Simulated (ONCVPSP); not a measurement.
# Cu: generating and testing an ONCV potential

Task: generate the file, and judge it by its errors in other configurations, its logarithmic derivatives, its ghosts and its cutoff.

Program: ONCVPSP 4.0.1.1 (patched build). Reference atom: PBE, scalar-relativistic, spherical and spin-unpolarised. All values are calculated.

### 1 Starting point

Typed settings, in words:

| Quantity | Value |
| --- | --- |
| element | copper (Cu, Z = 29) |
| type | optimised norm-conserving Vanderbilt (ONCV) |
| frozen core | [Ne] |
| valence charge | 19 |
| reference configuration | 3s2 3p6 3d10 4s1 |
| partial waves | 3s+4s: rc 1.40 bohr, ncon 5, nbas 8, qcut 9.5 1/bohr, 2 projectors; 3p: rc 0.85 bohr, ncon 4, nbas 8, qcut 13.4 1/bohr, 3 projectors, debl 1.6 Ha; 3d: rc 0.80 bohr, ncon 4, nbas 7, qcut 12.5 1/bohr, local |
| local potential | the d channel |
| core correction | not asked for |

An earlier all-electron run gives the scale for the radii.

All-electron outer shells of the reference configuration (PBE, scalar-relativistic, ld1.x):

```json
{"shell": "2p", "level (eV)": "-916.98", "outermost node (bohr)": "–", "outermost maximum (bohr)": "0.16"}
{"shell": "3s", "level (eV)": "-114.70", "outermost node (bohr)": "0.29", "outermost maximum (bohr)": "0.61"}
{"shell": "3p", "level (eV)": "-72.14", "outermost node (bohr)": "0.26", "outermost maximum (bohr)": "0.62"}
{"shell": "3d", "level (eV)": "-5.04", "outermost node (bohr)": "–", "outermost maximum (bohr)": "0.60"}
{"shell": "4s", "level (eV)": "-4.61", "outermost node (bohr)": "0.89", "outermost maximum (bohr)": "2.27"}
{"shell": "4p", "level (eV)": "-0.70", "outermost node (bohr)": "0.97", "outermost maximum (bohr)": "3.65"}
```

### 2 The generation run

Cu.dat reads:

```
# ATOM AND REFERENCE CONFIGURATION
# atsym  z   nc   nv     iexc    psfile
  Cu 29.00    3    4        4      upf
#
#   n    l    f
    1    0    2.00
    2    0    2.00
    2    1    6.00
    3    0    2.00
    3    1    6.00
    3    2   10.00
    4    0    1.00
#
# PSEUDOPOTENTIAL AND OPTIMIZATION
# lmax
    2
#
#   l,   rc,      ep,       ncon, nbas, qcut
    0    1.40    0.00    5    8    9.50
    1    0.85    0.00    4    8   13.40
    2    0.80    0.00    4    7   12.50
#
# LOCAL POTENTIAL
# lloc, lpopt,  rc(5),   dvloc0
    2    5    0.80    0.00
#
# VANDERBILT-KLEINMAN-BYLANDER PROJECTORs
# l, nproj, debl
    0    2    1.00
    1    3    1.60
    2    0    2.30
#
# MODEL CORE CHARGE
# icmod, fcfact, rcfact
    0    0.00    0.00
#
# LOG DERIVATIVE ANALYSIS
# epsh1, epsh2, depsh
   -6.00    5.00    0.04
#
# OUTPUT GRID
# rlmax, drl
    6.00    0.01
#
# TEST CONFIGURATIONS
# ncnf
    4
# nvcnf
#   n    l    f
    4
    3    0    2.00
    3    1    6.00
    3    2   10.00
    4    0    0.00
#
    4
    3    0    2.00
    3    1    6.00
    3    2    9.00
    4    0    0.00
#
    4
    3    0    2.00
    3    1    6.00
    3    2    8.00
    4    0    0.00
#
    4
    3    0    2.00
    3    1    6.00
    3    2    7.00
    4    0    0.00
#
```

Command:

```console
$ oncvpsp.x < Cu.dat > Cu.out
```

Output in Cu.out (without the consistency checks and plot data):

```text
ONCVPSP  (Optimized Norm-Conservinng Vanderbilt PSeudopotential)
scalar-relativistic version 4.0.1.1, modified

#   n    l    f        energy (Ha)
    1    0    2.00    -3.2527452E+02
    2    0    2.00    -3.9045224E+01
    2    1    6.00    -3.3698282E+01
    3    0    2.00    -4.2152924E+00
    3    1    6.00    -2.6512387E+00
    3    2   10.00    -1.8516466E-01
    4    0    1.00    -1.6941097E-01

Reference configufation results
  iterations    31
  all-electron total energy (Ha)   -1.65484922D+03

Begin loop to  construct optimized pseudo wave functions
and semi-local pseudopoentials for all angular momenta

Calculating optimized projector #   1

 for l=   0

    Fraction of norm inside rc  0.981178
    Optimizing pswf for qcut=   9.50 a_B^-1,  ecut=  45.13 Ha
    Residual kinetic energy error=  7.05D-06 Ha

    Energy error per electron        Cutoff
         Ha          eV             Ha
         0.01000     0.27211       12.74
         0.00100     0.02721       30.28
         0.00010     0.00272       37.69
         0.00001     0.00027       44.14

Calculating optimized projector #   2

 for l=   0

    Fraction of norm inside rc  0.056748
    Optimizing pswf for qcut=   9.50 a_B^-1,  ecut=  45.13 Ha
    Residual kinetic energy error=  4.78D-06 Ha

    Energy error per electron        Cutoff
         Ha          eV             Ha
         0.01000     0.27211        8.76
         0.00100     0.02721       23.17
         0.00010     0.00272       35.10
         0.00001     0.00027       42.78

WARNING wellstate: negative energy specified for n= 4 l=  1
WARNING scattering state with energy  0.25000000
WARNING will be used for the first projector

   Wellstate for l =  1  n =  4
     eigenvalue =   0.2500
     asymptotic potential =   0.7500
     half-point radius =  3.5830

   Wellstate for l =  1  n =  5
     eigenvalue =   1.8500
     asymptotic potential =   2.3500
     half-point radius =  3.0856

Calculating optimized projector #   1

 for l=   1

    Fraction of norm inside rc  0.684202
    Optimizing pswf for qcut=  13.40 a_B^-1,  ecut=  89.79 Ha
    Residual kinetic energy error=  2.25D-05 Ha

    Energy error per electron        Cutoff
         Ha          eV             Ha
         0.01000     0.27211       33.69
         0.00100     0.02721       43.70
         0.00010     0.00272       77.53
         0.00001     0.00027      160.53

Calculating optimized projector #   2

 for l=   1

    Fraction of norm inside rc  0.032408
    Optimizing pswf for qcut=  13.40 a_B^-1,  ecut=  89.79 Ha
    Residual kinetic energy error=  2.83D-06 Ha

    Energy error per electron        Cutoff
         Ha          eV             Ha
         0.01000     0.27211       24.71
         0.00100     0.02721       34.48
         0.00010     0.00272       44.91
         0.00001     0.00027       80.48

Calculating optimized projector #   3

 for l=   1

    Fraction of norm inside rc  0.032653
    Optimizing pswf for qcut=  13.40 a_B^-1,  ecut=  89.79 Ha
    Residual kinetic energy error=  5.27D-06 Ha

    Energy error per electron        Cutoff
         Ha          eV             Ha
         0.01000     0.27211       26.83
         0.00100     0.02721       36.41
         0.00010     0.00272       60.81
         0.00001     0.00027       84.87

Calculating optimized projector #   1

 for l=   2

    Fraction of norm inside rc  0.451616
    Optimizing pswf for qcut=  12.51 a_B^-1,  ecut=  78.21 Ha
    Residual kinetic energy error=  2.63D-02 Ha

    Energy error per electron        Cutoff
         Ha          eV             Ha
         0.01000     0.27211      125.52
         0.00100     0.02721      254.07
         0.00010     0.00272      301.34

Construct Vanderbilt / Kleinmman-Bylander projectors

B matrix Hermiticity error, ll=   0
   1   2    4.1653E-04

  Orthonormal projector coefficients  2.8015E+01  6.9064E+00

B matrix Hermiticity error, ll=   1
   1   2    3.5020E-04
   1   3   -5.9971E-04
   2   3    5.7749E-05

  Orthonormal projector coefficients  2.2294E+01  1.0415E+01 -6.2500E+00

Pseudoatom total energy -196.849574

Diagnostic tests using Vanderbilt-Kleinman-Bylander pseudopotentials
  1 or more projectors used as specified by nproj input data

   l    rcore       rmatch      e in        delta e   norm test  slope test

   0   1.4020244   1.4445929  -4.2152924   0.0000057   1.0002283   1.0001970
   0   1.4020244   1.4445929  -0.1694110   0.0000025   1.0000279   1.0000217

   1   0.8533421   0.8792514  -2.6512387  -0.0000697   1.0002151   1.0002685
   1   0.8533421   0.8792514   0.2500000  -0.0000010   1.0004880   1.0004880
   1   0.8533421   0.8792514   1.8500000   0.0000205   1.0005952   1.0005952

   2   0.8037914   0.8281963  -0.1851647   0.0000228   1.0000128   0.9999908

 Testing for bound ghosts
   n   l    E NL Schr. Eq   E Basis Diag.   E Cutoff

   1   0       -4.215287       -4.211429    134.80
   2   0       -0.169408       -0.069221    134.80

   2   1       -2.651308       -2.648891    542.33

 Testing for highly-localized positive-energy ghosts
       l    <radius>/rc     E Basis Diag.   E Cutoff

       0        0.963423        8.552281    134.80  WARNING - GHOST(+)

Test configuration 0

   n   l     f        eae           eps        diff
   1   0  2.0000 -325.27451999
   2   0  2.0000  -39.04522397
   2   1  6.0000  -33.69828223
   3   0  2.0000   -4.21529237   -4.21528671    5.66D-06
   3   1  6.0000   -2.65123870   -2.65130843   -6.97D-05
   3   2 10.0000   -0.18516466   -0.18514191    2.28D-05
   4   0  1.0000   -0.16941097   -0.16940847    2.50D-06

    Total energies and differences
      AE_ref= -1.65484922D+03  AE_tst= -1.65484922D+03  dif=  0.00D+00
      PS_ref= -1.96849574D+02  PS_tst= -1.96849574D+02  dif= -1.99D-13
      PSP excitation error=  1.99D-13

Test configuration 1

   n   l     f        eae           eps        diff
   1   0  2.0000 -325.59186900
   2   0  2.0000  -39.35290449
   2   1  6.0000  -34.00678728
   3   0  2.0000   -4.53200588   -4.53097157    1.03D-03
   3   1  6.0000   -2.96913099   -2.96876988    3.61D-04
   3   2 10.0000   -0.50194273   -0.50187741    6.53D-05

    Total energies and differences
      AE_ref= -1.65484922D+03  AE_tst= -1.65454971D+03  dif=  3.00D-01
      PS_ref= -1.96849574D+02  PS_tst= -1.96550122D+02  dif=  2.99D-01
      PSP excitation error=  6.14D-05

Test configuration 2

   n   l     f        eae           eps        diff
   1   0  2.0000 -326.21755518
   2   0  2.0000  -39.99094519
   2   1  6.0000  -34.64342349
   3   0  2.0000   -5.15541721   -5.15624260   -8.25D-04
   3   1  6.0000   -3.58743895   -3.58815528   -7.16D-04
   3   2  9.0000   -1.08881248   -1.08923113   -4.19D-04

    Total energies and differences
      AE_ref= -1.65484922D+03  AE_tst= -1.65376575D+03  dif=  1.08D+00
      PS_ref= -1.96849574D+02  PS_tst= -1.95765978D+02  dif=  1.08D+00
      PSP excitation error= -1.28D-04

Test configuration 3

psatom: WARNING lschvkbb convergence error n,l,iter=   3   2   3
ea(ii),et,emin,emax -1.851419E-01 -2.036561E-01 -2.036561E-01 -2.036561E-01
run_config: WARNING for fully non-local PS atom, stg. 1
 WARNING no output for configuration 4

Test configuration 4

psatom: WARNING lschvkbb convergence error n,l,iter=   3   2   3
ea(ii),et,emin,emax -1.851419E-01 -2.036561E-01 -2.036561E-01 -2.036561E-01
run_config: WARNING for fully non-local PS atom, stg. 1
 WARNING no output for configuration 5
```

Run time: 2.6 s. Hardware: 1 thread of Intel Xeon 6975P-C, shared host.

The projector energies used in the p channel were -2.651, 0.250, 1.850 Ha; the program set a typed value aside.

Partial waves on a coarse radial grid (AE all-electron, PS pseudo):

```csv
r (bohr),3p AE,3p PS,3s AE,3s PS
0.070,-0.4811,0.0422,-0.0317,0.2139
0.140,-0.6386,0.1624,-0.6702,0.4212
0.210,-0.3337,0.3425,-0.5603,0.6156
0.280,0.1370,0.5573,-0.0636,0.7904
0.350,0.5774,0.7764,0.4759,0.9396
0.420,0.9084,0.9707,0.8999,1.0572
0.490,1.1174,1.1177,1.1687,1.1391
0.560,1.2209,1.2056,1.2983,1.1831
0.630,1.2440,1.2329,1.3216,1.1893
0.700,1.2116,1.2076,1.2735,1.1604
0.770,1.1444,1.1437,1.1826,1.1017
0.840,1.0574,1.0571,1.0698,1.0197
0.910,0.9615,0.9613,0.9493,0.9227
0.980,0.8639,0.8637,0.8304,0.8184
1.050,0.7690,0.7689,0.7183,0.7139
1.120,0.6798,0.6796,0.6160,0.6148
1.190,0.5974,0.5973,0.5246,0.5243
1.260,0.5228,0.5226,0.4443,0.4442
1.330,0.4557,0.4556,0.3745,0.3745
1.400,0.3961,0.3960,0.3146,0.3145
1.470,0.3434,0.3434,0.2634,0.2634
1.540,0.2971,0.2971,0.2200,0.2199
1.610,0.2566,0.2566,0.1832,0.1832
1.680,0.2213,0.2213,0.1524,0.1523
1.750,0.1907,0.1906,0.1265,0.1265
1.820,0.1641,0.1640,0.1049,0.1048
```

### 3 The configuration tests of the same run

2 tests gave no usable energy difference (3s2 3p6 3d8 4s0; 3s2 3p6 3d7 4s0).

Energies count from the reference configuration 3s2 3p6 3d10 4s1; the error is all-electron less pseudo.

```csv
valence configuration,charge,ΔE all-electron (eV),error AE − PS (meV)
3s2 3p6 3d10 4s0,+1,8.150,+1.7
3s2 3p6 3d9 4s0,+2,29.483,-3.5
```

### 4 Scattering by logarithmic derivatives

Taken from the files of the generation run. The phase is arctan(r·R′/R) of the radial function R, unwrapped, with energies in Ha. A pole is an energy at which the radial function vanishes at the test radius. The pseudo phase is shifted by a multiple of π to meet the all-electron one at the reference energy. Levels narrower than the energy grid can be missing from the poles. The last column is the largest difference on the grid between −0.5 and +0.5 Ha.

```tsv
channel	radius (bohr)	reference (Ha)	poles AE	poles PS	window around the reference with phases within 0.05 rad (Ha)	largest difference near zero (rad)
s	1.42	-0.17	-3.97	-3.97	the whole range	0.000
p	0.86	-2.65	1.93	1.93	the whole range	0.000
d	0.81	-0.19	4.40	4.99	the whole range	0.002
```

Phases (rad) along the scan:

```csv
E (Ha),d AE,d PS,p AE,p PS
-5.96,0.930,0.955,0.257,0.257
-5.40,0.865,0.892,-0.024,-0.024
-4.84,0.782,0.812,-0.331,-0.331
-4.28,0.674,0.708,-0.615,-0.615
-3.72,0.532,0.568,-0.844,-0.844
-3.16,0.345,0.381,-1.016,-1.016
-2.60,0.106,0.137,-1.145,-1.145
-2.04,-0.176,-0.154,-1.243,-1.243
-1.48,-0.464,-0.453,-1.318,-1.318
-0.92,-0.717,-0.714,-1.379,-1.379
-0.36,-0.919,-0.919,-1.429,-1.429
0.20,-1.074,-1.073,-1.471,-1.471
0.76,-1.192,-1.189,-1.507,-1.507
1.32,-1.284,-1.278,-1.539,-1.539
1.88,-1.358,-1.348,-1.568,-1.568
2.44,-1.418,-1.404,-1.595,-1.595
3.00,-1.469,-1.451,-1.620,-1.620
3.56,-1.513,-1.491,-1.645,-1.645
4.12,-1.553,-1.525,-1.668,-1.668
4.68,-1.589,-1.555,-1.692,-1.692
```

### 5 Plane-wave cutoff and ghosts

From the same output: the cutoffs (Ha) at which the residual kinetic energy of the hardest occupied pseudo-wave falls to 1 and 0.1 mHa per electron are 254 Ha and 301 Ha.

The program's own ghost test: no bound ghost flagged; GHOST(+) flagged for s at 232.7 eV.

Cutoff (Ha) at which the first wave of each channel reaches a given error (Ha per electron):

```csv
error,s,p,d
1.0e-02,12.7,33.7,125.5
3.2e-03,24.7,38.0,224.7
1.0e-03,30.3,43.7,254.1
3.2e-04,34.4,67.1,275.5
1.0e-04,37.7,77.5,301.3
3.2e-05,41.0,86.6,387.6
```

### 6 Summary of results

| quantity | value |
| --- | --- |
| cutoffs for 1 and 0.1 mHa per electron, occupied waves | 254 Ha and 301 Ha |
| bound ghosts | none found |
| GHOST(+) flags | s at 233 eV |
| largest test error (AE − PS) | -3.5 meV, for 3s2 3p6 3d9 4s0 (2 tests unsolved) |
| largest phase difference near zero energy, channels read | 0.002 rad |
| projector energies reset by the program | p: -2.651, 0.250, 1.850 Ha |

In words: By total energies transferability is very good where solved: the largest error is 3.5 meV on 29.5 eV, for 3s2 3p6 3d9 4s0. Of the tests 2 gave no usable energy difference, which is a warning in itself. It counts as very hard, with 254 Ha needed at the looser tolerance. At the looser tolerance the 3d wave is the slowest; 3p needs 44 Ha. The program's ghost test flags no bound state. Near zero energy the phases of the channels with partial waves agree within 0.002 rad. The program also flags highly localised states, GHOST(+) (s). These are tests on the free atom; a crystal test is still owed.
